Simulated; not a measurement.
# LaAs (rocksalt type): testing the settings of optics runs

Aim: run 2 optics inputs for LaAs (rocksalt type) as typed, and read from each log whether it ends well.

Method: plane waves, PAW; the settings change from run to run, as each input shows.

1 further run of the same task is left out (it didn't finish). Runs told in other sessions of the task aren't counted.

**1. The structure to begin with**

It takes space group Fm-3m (No. 225, cubic). Conventional cell: a = 6.204 Å, b = 6.204 Å, c = 6.204 Å, α = 90.00°, β = 90.00°, γ = 90.00°. Around La (site symmetry m-3m) lie 6 As at 3.10 Å. Around As (site symmetry m-3m) lie 6 La at 3.10 Å.

Structure file:

```cif
data_structure
_symmetry_space_group_name_H-M 'P 1'
_symmetry_Int_Tables_number 1
_cell_length_a 4.3869
_cell_length_b 4.3869
_cell_length_c 4.3869
_cell_angle_alpha 60.000
_cell_angle_beta 60.000
_cell_angle_gamma 60.000
_cell_volume 59.70
loop_
_atom_site_label
_atom_site_type_symbol
_atom_site_fract_x
_atom_site_fract_y
_atom_site_fract_z
_atom_site_occupancy
La1 La 0.00000 0.00000 0.00000 1
As1 As 0.50000 0.50000 0.50000 1
```

The cell was relaxed beforehand with r2SCAN; those runs aren't shown. No run includes spin-orbit coupling, which matters for La.

For scale, an earlier run with the standard settings (PBE, 6×6×6, gaussian width 0.1 eV, scissors 0 eV) gave tallest peak of ε₂: 15.6 at 0.45 eV.

**2. Run 1**

File input.yaml:

```yaml
crystal:
  lattice:
    - [0.0, 3.1020290133, 3.1020290133]
    - [3.1020290133, 0.0, 3.1020290133]
    - [3.1020290133, 3.1020290133, 0.0]
  atoms:
    - { symbol: La, position: [0.0, 0.0, 0.0] }
    - { symbol: As, position: [0.5, 0.5, 0.5] }
kpoints:
  mp_grid: { grid: [6, 6, 6] }
hamiltonian:
  xc: r2scan
scf:
  occupations: { method: fermi_dirac, width: 0.02 }
output:
  optics:
    e_range: [2, 30]
    de: 0.05
    sigma: 0.4
    scissors: 0
    scheme: fermi_dirac
    drude_damping: 0.02
    bands: auto
```

Run with:

```sh
> dft run input.yaml --threads 4 --pin off --max-ram 3686MiB --backend cpu --events-out ev --progress --plain --runs-dir out
```

The log of the run:

```text
Warning: RAYON_NUM_THREADS=4 ignored (pool sized by the plan → 4); use --threads N
Engine: dft, aarch64-unknown-linux-gnu
Pseudopotentials: kind: paw
Pseudopotential: La, paw, valence charge 11, recommended cutoff 500 eV (meta_gga), La.paw
Pseudopotential: As, paw, valence charge 15, recommended cutoff 500 eV (meta_gga), As.paw
Functional definition: r2SCAN
  parameter k0 = 0.174
  parameter k1 = 0.065
  parameter a1 = 4.9479
  exchange = r2scan_x(k0 = k0, k1 = k1, a1 = a1)
  correlation = r2scan_c
Crystal: 2 atoms, lattice volume = 59.699 Å³
Basis set: ecut = 500 eV, 1459 PW (Γ), exchange–correlation on 128×128×128 points (64 copies of the dense FFT grid, shifted against one another)
Bands: 17, of which v1, the nominal top of the filled ones, is band 13 counted from 1 (12 counted from 0)
Symmetry: 48 space group operations
Space group: Fm-3m (ITA 225), of the structure as read, at distance tolerance 3.9e-5 Å
k-points: 16 of 216
Non-local potential: La, projectors of the file, l = 0: 3, l = 1: 2, l = 2: 2, l = 3: 3
Non-local potential: As, projectors of the file, l = 0: 2, l = 1: 2, l = 2: 3, l = 3: 1
PAW form: soft (Blöchl's): semilocal exchange-correlation on the pseudo side does not see the compensation charge
PAW frozen core: La, regenerated for the run's functional (the file was generated under x = pbe(κ = 0.804, μ = 0.2195149727645171), c = pbe(β = 0.06672455060314922))
PAW frozen core: As, regenerated for the run's functional (the file was generated under x = pbe(κ = 0.804, μ = 0.2195149727645171), c = pbe(β = 0.06672455060314922))
PAW one-centre angular grid: La, 974 points (default); XC on 160 Gauss nodes
PAW one-centre angular grid: As, 590 points (default); XC on 160 Gauss nodes
Initial density: superposition of atomic densities (neutral atoms: chi_scale 0, normalization atom), corrected by the library's trained network
Initial wavefunctions: pseudopotential atomic-orbital guess
Functional: x = r2scan, c = r2scan; τ floored in thin density (d = 2e-4 eV/Å³)
SCF iter   1: F=—  HF=-11132.918984 eV  |F-HF|=—  |Δ(HF+E_count)|=         —  Δρ=9.59e-3  dr2=1.27e-1  dr2_τ=6.60e-3  ethr=1.77e-3  ⟨swp⟩=4.6  Hψ=1132  notcnv=0
preconditioner: auto → none  [insulator: Δε(μ)=0.154 eV  Ē_g=11.962 eV  σ=0.020 eV  W_gap=0.96  n_scr=14 (ndim 8)  ℏωp=18.0 eV  f_vac=0.000  D(μ)=0.06/eV (n_scr^D=0)  ε∞_Penn≈3.3]
SCF iter   2: F=—  HF=-11132.930617 eV  |F-HF|=—  |Δ(HF+E_count)|=   1.16e-2  Δρ=3.82e-3  dr2=1.61e-2  dr2_τ=1.86e-3  ethr=4.88e-4  ⟨swp⟩=3.9  Hψ=754  notcnv=0
SCF iter   3: F=—  HF=-11132.925755 eV  |F-HF|=—  |Δ(HF+E_count)|=   4.86e-3  Δρ=1.37e-3  dr2=8.42e-4  dr2_τ=2.58e-5  ethr=6.18e-5  ⟨swp⟩=4.3  Hψ=640  notcnv=0
SCF iter   4: F=—  HF=-11132.926066 eV  |F-HF|=—  |Δ(HF+E_count)|=   3.10e-4  Δρ=3.25e-4  dr2=8.55e-5  dr2_τ=2.94e-6  ethr=3.24e-6  ⟨swp⟩=2.0  Hψ=400  notcnv=0
SCF iter   5: F=—  HF=-11132.926048 eV  |F-HF|=—  |Δ(HF+E_count)|=   1.72e-5  Δρ=9.51e-5  dr2=1.02e-5  dr2_τ=7.02e-8  ethr=3.29e-7  ⟨swp⟩=2.0  Hψ=333  notcnv=0
SCF iter   6: F=—  HF=-11132.926047 eV  |F-HF|=—  |Δ(HF+E_count)|=   1.10e-6  Δρ=6.51e-6  dr2=1.22e-8  dr2_τ=2.47e-9  ethr=3.91e-8  ⟨swp⟩=2.0  Hψ=336  notcnv=0
SCF iter   7: F=—  HF=-11132.926047 eV  |F-HF|=—  |Δ(HF+E_count)|=   5.55e-7  Δρ=3.27e-6  dr2=1.34e-8  dr2_τ=1.91e-10  ethr=4.69e-11  ⟨swp⟩=2.1  Hψ=482  notcnv=0
SCF iter   8: F=—  HF=-11132.926047 eV  |F-HF|=—  |Δ(HF+E_count)|=   2.94e-9  Δρ=8.94e-7  dr2=9.46e-10  dr2_τ=7.30e-12  ethr=4.69e-11  ⟨swp⟩=2.0  Hψ=336  notcnv=0
SCF iter   9: F=—  HF=-11132.926047 eV  |F-HF|=—  |Δ(HF+E_count)|=  1.84e-10  Δρ=1.91e-7  dr2=4.33e-11  dr2_τ=2.90e-13  ethr=3.64e-12  ⟨swp⟩=2.0  Hψ=336  notcnv=0
SCF iter  10: F=-11132.926047 eV  HF=-11132.926047 eV  |F-HF|=3.64e-12  |Δ(HF+E_count)|=  1.27e-11  Δρ=2.01e-8  dr2=4.32e-13  dr2_τ=5.65e-15  ethr=1.00e-12  ⟨swp⟩=3.0  Hψ=735  notcnv=0
SCF 1 converged in 10 iterations: F = -11132.926047 eV  dr2 = 4.32e-13
NSCF: frozen V_eff on 16 k-points
Optics k sum: 0 of 16 k-points
[...]
output.optics: what the bands over the 71 summed would add to eps1, eps2 and the energy-loss function is held between a lower and an upper bound (4 Lanczos steps). eps1, eps2 and their loss function (loss_summed_bands) are given on every row as the summed bands alone make them. Along an axis, on a row where the two bounds hold the loss function to about 1 % of the greater of itself and 0.5 % of |1/eps|, its cell (loss_completed) is given, with the completed eps1 and eps2 that it is formed of (a cell that is left empty reads nan in the table and null in the record). The two bounds hold it so along every axis on all 561 rows up to 30.000 eV. The run works to bound the rows up to 31.857 eV and no higher ones: a peak of the loss function over that energy may be left empty with no warning. To have the run work for it, set output.optics.bands.spectra_wanted_up_to to a higher energy. perfect_screening_sum, loss_f_sum_n_eff and, beside carriers, perfect_screening_limit are those of loss_summed_bands: over the bounded function the two sums would run over rows that are not all bounded, and lack what the bands left out lay past the top of the energy grid. Bounded is said of the bands left out alone, which are those that the basis at basis.ecutwfc holds: it says nothing of that cutoff, of the k-point mesh, of what the sum inside its cells errs by (eps2_relative_error), of the factors of all_electron_strengths, nor of how far the SCF is converged. The bands left out are taken at the k-points, and what their mean over the points' cells stands off that by is in neither bound: the run's estimate of it, which the test of a row counts in, is 0.01 % of |eps| at the most among the values given; where the mean stood off by over 0.5 % the points' spread read 0.1 to 3 times that
SCF converged after 10 iterations
Free energy (F): -11132.926047 eV
Harris-Foulkes:  -11132.926047 eV  (|F-HF|=3.64e-12)
Internal energy: -11132.925626 eV  (E = F + TS)
E sigma→0 (E₀):  -11132.925836 eV
Entropy (-TS):   -0.000421 eV (-0.210 meV/atom)
Fermi energy:    9.700487 eV
--- Per-component energies (eV) ---
  E_band       = -289.031469
  E_kinetic    = 294.646089
  E_local      = -2266.848285  (includes V_loc(G=0)·N_el)
  E_nonlocal   = -576.002074
  E_hartree    = 1167.620117
  E_xc         = -207.051197
  E_vxc        = -245.140339  (∫ρ·V_xc dr)
  E_paw        = -7285.594194  (= ΣΔE_a)
  E_vpaw       = 156.776746  (= ΣTr[D̂ρ^β])
  E_aug_tail   = -0.000006  (compensation charges beyond the density's cutoff)
  E_vtau       = 12.296146  (kinetic-family band-sum trace: ∫τ·v_τ [+ j·A + Jᵃ·Aᵃ] dr)
  E_ewald      = -2258.307180
  E_core_change = -1.388895  (= ΣΔE_core)
  E_smearing   = -0.000421  (= −TS)
  E_closure    = -0.000000  (closes the sum)
  Σ components = -11132.926047   (vs F -11132.926047, Δ=0.00e0)
--- Band table (eV; the first three rows and the last of 16) ---
  k-point 0: bands = ["-24.9176", "-24.9176", "-24.9062", "-24.9062", "-24.9062", "-23.6414", "-6.7663", "-6.7663", "-6.7663", "-0.6109", "9.6618", "9.6618", "9.6618", "11.5071", "11.5071", "11.5071", "12.3070"]
  k-point 1: bands = ["-24.9177", "-24.9177", "-24.9062", "-24.9062", "-24.9062", "-23.6326", "-6.9185", "-6.7732", "-6.7732", "-0.3039", "8.5414", "8.9751", "8.9751", "11.5445", "11.8319", "11.8319", "12.5504"]
  k-point 2: bands = ["-24.9178", "-24.9178", "-24.9061", "-24.9060", "-24.9060", "-23.6148", "-7.1955", "-6.7868", "-6.7868", "0.3302", "7.0574", "8.1367", "8.1367", "11.8648", "12.3203", "12.3203", "12.6628"]
  k-point 15: bands = ["-24.9243", "-24.9175", "-24.9062", "-24.9058", "-24.9056", "-23.5868", "-7.0873", "-6.9743", "-6.9519", "-0.0042", "8.1261", "8.3456", "8.5830", "11.1762", "12.3674", "12.5864", "12.6259"]
```

Run time: 41 s. Hardware: 4 threads of Arm Neoverse V1, shared host; peak memory 1 GiB.

From the head of optics.tsv:

```
# eps2_relative_error = 0.0002
# drude_weight_relative_error = 0.0822
# drude_damping_ev = 2e-2
# drude_plasma_energy_squared_ev2(xx yy zz xy xz yz) = 0.016383 0.016383 0.016383 0.000000 -0.000000 -0.000000
# drude_plasma_energy_ev(xx yy zz) = 0.127997 0.127997 0.127997
# f_sum_n_eff(xx yy zz) = 18.545244 18.545244 18.545244 of n_electrons = 26.000000
# n_bands = 71
# n_bands_set_by = photon_energy
# valid_up_to_ev = 37.059100
```

The dielectric function from optics.tsv (isotropic), one row in 19 (narrow peaks fall between the rows):

```tsv
E (eV)	ε₂ xx	ε₁ xx
2.00	7.93	9.57
2.95	8.51	7.80
3.90	9.72	5.08
4.85	9.01	2.27
5.80	8.51	0.26
6.75	6.69	-2.20
7.70	4.02	-2.87
8.65	2.00	-2.11
9.60	1.17	-0.94
10.55	1.20	-0.03
11.50	1.52	-0.07
12.45	1.21	-0.10
13.40	1.02	0.00
14.35	0.79	0.04
15.30	0.47	0.27
16.25	0.33	0.70
17.20	0.52	1.12
18.15	0.90	1.27
19.10	1.18	1.19
20.05	1.47	1.23
21.00	2.14	0.76
21.95	1.93	-0.41
22.90	0.90	-0.64
23.85	0.42	-0.23
24.80	0.36	0.04
25.75	0.31	0.18
26.70	0.34	0.26
27.65	0.29	0.25
28.60	0.20	0.29
29.55	0.15	0.37
```

Tallest peaks of ε₂: 9.7 at 4.00 eV, 1.5 at 11.35 eV, 2.2 at 21.35 eV. The range starts at 2.0 eV, above the onset, so lower lines are cut off.

**3. Run 2**

Edit input.yaml of step 2 so:

```diff
@@ -11,3 +11,3 @@
 hamiltonian:
-  xc: r2scan
+  xc: lda
 scf:
@@ -16,4 +16,4 @@
   optics:
-    e_range: [2, 30]
-    de: 0.05
+    e_range: [0, 6]
+    de: 0.1
     sigma: 0.4
@@ -21,3 +21,7 @@
     scheme: fermi_dirac
-    drude_damping: 0.02
-    bands: auto
+    drude_damping: 0.05
+    bands: { spectra_wanted_up_to: 6 }
+  write_density: true
+  write_potential: true
+  elf: true
+  volumetric_format: npy
```

Run with:

```sh
> dft run input.yaml --threads 4 --pin off --max-ram 3686MiB --backend cpu --events-out ev --progress --plain --runs-dir out
```

The log of the run:

```text
Warning: RAYON_NUM_THREADS=4 ignored (pool sized by the plan → 4); use --threads N
[... 2 set-up lines as earlier in the session ...]
Pseudopotential: La, paw, valence charge 11, recommended cutoff 420 eV (normal), La.paw
Pseudopotential: As, paw, valence charge 15, recommended cutoff 420 eV (normal), As.paw
Functional definition: SPW92
  exchange = slater_x
  correlation = pw_c
Crystal: 2 atoms, lattice volume = 59.699 Å³
Basis set: ecut = 420 eV, 1211 PW (Γ)
Bands: 17, of which v1, the nominal top of the filled ones, is band 13 counted from 1 (12 counted from 0)
[... 2 set-up lines as earlier in the session ...]
k-points: 16 of 216
[... 3 set-up lines as earlier in the session ...]
PAW frozen core: La, regenerated for the run's functional, and the local potential with it (the file was generated under x = pbe(κ = 0.804, μ = 0.2195149727645171), c = pbe(β = 0.06672455060314922))
PAW frozen core: As, regenerated for the run's functional, and the local potential with it (the file was generated under x = pbe(κ = 0.804, μ = 0.2195149727645171), c = pbe(β = 0.06672455060314922))
PAW one-centre angular grid: La, 590 points (default); XC on 64 Gauss nodes
PAW one-centre angular grid: As, 590 points (default); XC on 64 Gauss nodes
[... 2 set-up lines as earlier in the session ...]
Functional: x = slater, c = lda
SCF iter   1: F=—  HF=-10852.833181 eV  |F-HF|=—  |Δ(HF+E_count)|=         —  Δρ=4.17e-3  dr2=5.09e-3  ethr=1.77e-3  ⟨swp⟩=4.1  Hψ=1102  notcnv=0
preconditioner: auto → none  [insulator: Δε(μ)=0.177 eV  Ē_g=10.777 eV  σ=0.020 eV  W_gap=0.98  n_scr=14 (ndim 8)  ℏωp=18.0 eV  f_vac=0.000  D(μ)=0.03/eV (n_scr^D=0)  ε∞_Penn≈3.8]
SCF iter   2: F=—  HF=-10852.830612 eV  |F-HF|=—  |Δ(HF+E_count)|=   2.57e-3  Δρ=1.70e-3  dr2=7.47e-4  ethr=1.96e-5  ⟨swp⟩=2.8  Hψ=613  notcnv=0
SCF iter   3: F=—  HF=-10852.830658 eV  |F-HF|=—  |Δ(HF+E_count)|=   4.58e-5  Δρ=6.40e-4  dr2=3.04e-4  ethr=2.87e-6  ⟨swp⟩=2.1  Hψ=547  notcnv=0
SCF iter   4: F=—  HF=-10852.830574 eV  |F-HF|=—  |Δ(HF+E_count)|=   8.37e-5  Δρ=2.29e-4  dr2=2.27e-5  ethr=1.17e-6  ⟨swp⟩=3.0  Hψ=547  notcnv=0
SCF iter   5: F=—  HF=-10852.830574 eV  |F-HF|=—  |Δ(HF+E_count)|=   1.61e-7  Δρ=3.16e-5  dr2=3.91e-7  ethr=8.74e-8  ⟨swp⟩=2.0  Hψ=318  notcnv=0
SCF iter   6: F=—  HF=-10852.830573 eV  |F-HF|=—  |Δ(HF+E_count)|=   1.74e-6  Δρ=6.56e-6  dr2=1.27e-8  ethr=1.51e-9  ⟨swp⟩=2.0  Hψ=477  notcnv=0
SCF iter   7: F=—  HF=-10852.830573 eV  |F-HF|=—  |Δ(HF+E_count)|=   3.73e-9  Δρ=1.17e-6  dr2=9.87e-10  ethr=4.88e-11  ⟨swp⟩=2.1  Hψ=389  notcnv=0
SCF iter   8: F=—  HF=-10852.830573 eV  |F-HF|=—  |Δ(HF+E_count)|=  2.64e-10  Δρ=2.65e-7  dr2=1.66e-11  ethr=3.80e-12  ⟨swp⟩=2.0  Hψ=405  notcnv=0
SCF iter   9: F=-10852.830573 eV  HF=-10852.830573 eV  |F-HF|=3.64e-12  |Δ(HF+E_count)|=  5.46e-12  Δρ=3.55e-8  dr2=3.68e-13  ethr=1.00e-12  ⟨swp⟩=3.1  Hψ=678  notcnv=0
SCF 1 converged in 9 iterations: F = -10852.830573 eV  dr2 = 3.68e-13
NSCF: frozen V_eff on 16 k-points
Optics k sum: 0 of 16 k-points
[...]
NSCF: frozen V_eff on 16 k-points
Optics k sum: 0 of 16 k-points
[...]
output.optics: what the bands over the 30 summed would add to eps1, eps2 and the energy-loss function is held between a lower and an upper bound (6 Lanczos steps). eps1, eps2 and their loss function (loss_summed_bands) are given on every row as the summed bands alone make them. Along an axis, on a row where the two bounds hold the loss function to about 1 % of the greater of itself and 0.5 % of |1/eps|, its cell (loss_completed) is given, with the completed eps1 and eps2 that it is formed of (a cell that is left empty reads nan in the table and null in the record). The two bounds hold it so along every axis on all 60 rows up to 6.000 eV. The run works to bound the rows up to 6.000 eV and no higher ones: a peak of the loss function over that energy may be left empty with no warning. To have the run work for it, set output.optics.bands.spectra_wanted_up_to to a higher energy. To bound the rows up to 6.000 eV, whichever of them the table shows (the first pass's bands fell short of that, or broke a premise of the two bounds), the run solved the spectra's band pass at 27 and 30 bands: the last count reaches them. perfect_screening_sum, loss_f_sum_n_eff and, beside carriers, perfect_screening_limit are those of loss_summed_bands: over the bounded function the two sums would run over rows that are not all bounded, and lack what the bands left out lay past the top of the energy grid. Bounded is said of the bands left out alone, which are those that the basis at basis.ecutwfc holds: it says nothing of that cutoff, of the k-point mesh, of what the sum inside its cells errs by (eps2_relative_error), of the factors of all_electron_strengths, nor of how far the SCF is converged. The bands left out are taken at the k-points, and what their mean over the points' cells stands off that by is in neither bound: the run's estimate of it, which the test of a row counts in, is 0.04 % of |eps| at the most among the values given; where the mean stood off by over 0.5 % the points' spread read 0.1 to 3 times that
SCF converged after 9 iterations
Free energy (F): -10852.830573 eV
Harris-Foulkes:  -10852.830573 eV  (|F-HF|=3.64e-12)
Internal energy: -10852.830534 eV  (E = F + TS)
E sigma→0 (E₀):  -10852.830553 eV
Entropy (-TS):   -0.000039 eV (-0.020 meV/atom)
Fermi energy:    9.352761 eV
--- Per-component energies (eV) ---
  E_band       = -283.375772
  E_kinetic    = 294.690153
  E_local      = -2276.554513  (includes V_loc(G=0)·N_el)
  E_nonlocal   = -565.813258
  E_hartree    = 1165.999759
  E_xc         = -217.197819
  E_vxc        = -226.831737  (∫ρ·V_xc dr)
  E_paw        = -6998.045631  (= ΣΔE_a)
  E_vpaw       = 159.134064  (= ΣTr[D̂ρ^β])
  E_aug_tail   = 0.000010  (compensation charges beyond the density's cutoff)
  E_ewald      = -2258.307180
  E_core_change = 2.397946  (= ΣΔE_core)
  E_smearing   = -0.000039  (= −TS)
  E_closure    = 0.000000  (closes the sum)
  Σ components = -10852.830573   (vs F -10852.830573, Δ=0.00e0)
--- Band table (eV; the first three rows and the last of 16) ---
  k-point 0: bands = ["-24.7360", "-24.7360", "-24.7250", "-24.7250", "-24.7250", "-22.7850", "-6.2831", "-6.2831", "-6.2831", "-0.4977", "9.4576", "9.4576", "9.4576", "10.9784", "10.9784", "10.9784", "11.5366"]
  k-point 1: bands = ["-24.7360", "-24.7360", "-24.7250", "-24.7249", "-24.7249", "-22.7767", "-6.4334", "-6.2909", "-6.2909", "-0.2016", "8.3058", "8.8108", "8.8108", "10.9412", "11.2577", "11.2577", "11.7863"]
  k-point 2: bands = ["-24.7361", "-24.7361", "-24.7249", "-24.7248", "-24.7248", "-22.7601", "-6.7060", "-6.3064", "-6.3064", "0.4063", "6.8507", "8.0166", "8.0166", "11.1883", "11.5939", "11.5939", "11.8849"]
  k-point 15: bands = ["-24.7395", "-24.7359", "-24.7250", "-24.7246", "-24.7245", "-22.7367", "-6.6068", "-6.4922", "-6.4677", "0.1007", "7.9837", "8.2000", "8.3794", "10.6544", "11.6143", "11.7898", "11.8264"]
```

It took 19 s on 4 threads of Arm Neoverse V1, shared host; peak memory 0.73 GiB.

From the head of optics.tsv:

```
# eps2_relative_error = 0.0016
# drude_weight_relative_error = 0.1078
# drude_damping_ev = 5e-2
# drude_plasma_energy_squared_ev2(xx yy zz xy xz yz) = 0.882059 0.882059 0.882059 -0.000000 0.000000 -0.000000
# drude_plasma_energy_ev(xx yy zz) = 0.939180 0.939180 0.939180
# f_sum_n_eff(xx yy zz) = 14.724443 14.724443 14.724443 of n_electrons = 26.000000
# n_bands = 30
# n_bands_set_by = photon_energy
# valid_up_to_ev = 7.015821
```

The dielectric function from optics.tsv (isotropic), one row in 4:

```tsv
E (eV)	ε₂ xx	ε₁ xx
0.10	36.88	-47.67
0.50	7.38	16.88
0.90	9.88	15.27
1.30	10.48	12.37
1.70	10.19	10.26
2.10	9.85	9.03
2.50	9.98	8.22
2.90	10.49	7.21
3.30	10.91	5.76
3.70	10.83	4.18
4.10	10.39	2.91
4.50	10.00	1.96
4.90	9.76	0.99
5.30	9.45	-0.18
5.70	8.80	-1.48
```

Tallest peaks of ε₂: 10.5 at 1.30 eV, 10.9 at 3.40 eV. At the low end of the range, 0.10 eV, ε₂ stands higher still (36.9). The bands are partly filled, so the low end hangs on the mesh and the damping.

**4. How the runs ended**

| run | settings | ended | result | time |
| --- | --- | --- | --- | --- |
| 1 | r2SCAN, 6×6×6, fermi-dirac width 0.4 eV, scissors 0 eV | converged | tallest peak of ε₂: 9.7 at 4.00 eV (the range starts at 2.0 eV, above the onset) | 41 s |
| 2 | LDA, 6×6×6, fermi-dirac width 0.4 eV, scissors 0 eV | converged | tallest peak of ε₂: 10.9 at 3.40 eV, under the rise at the low end (36.9 at 0.10 eV) | 19 s |

2 converged. These numbers test the settings; they aren't properties of the solid.
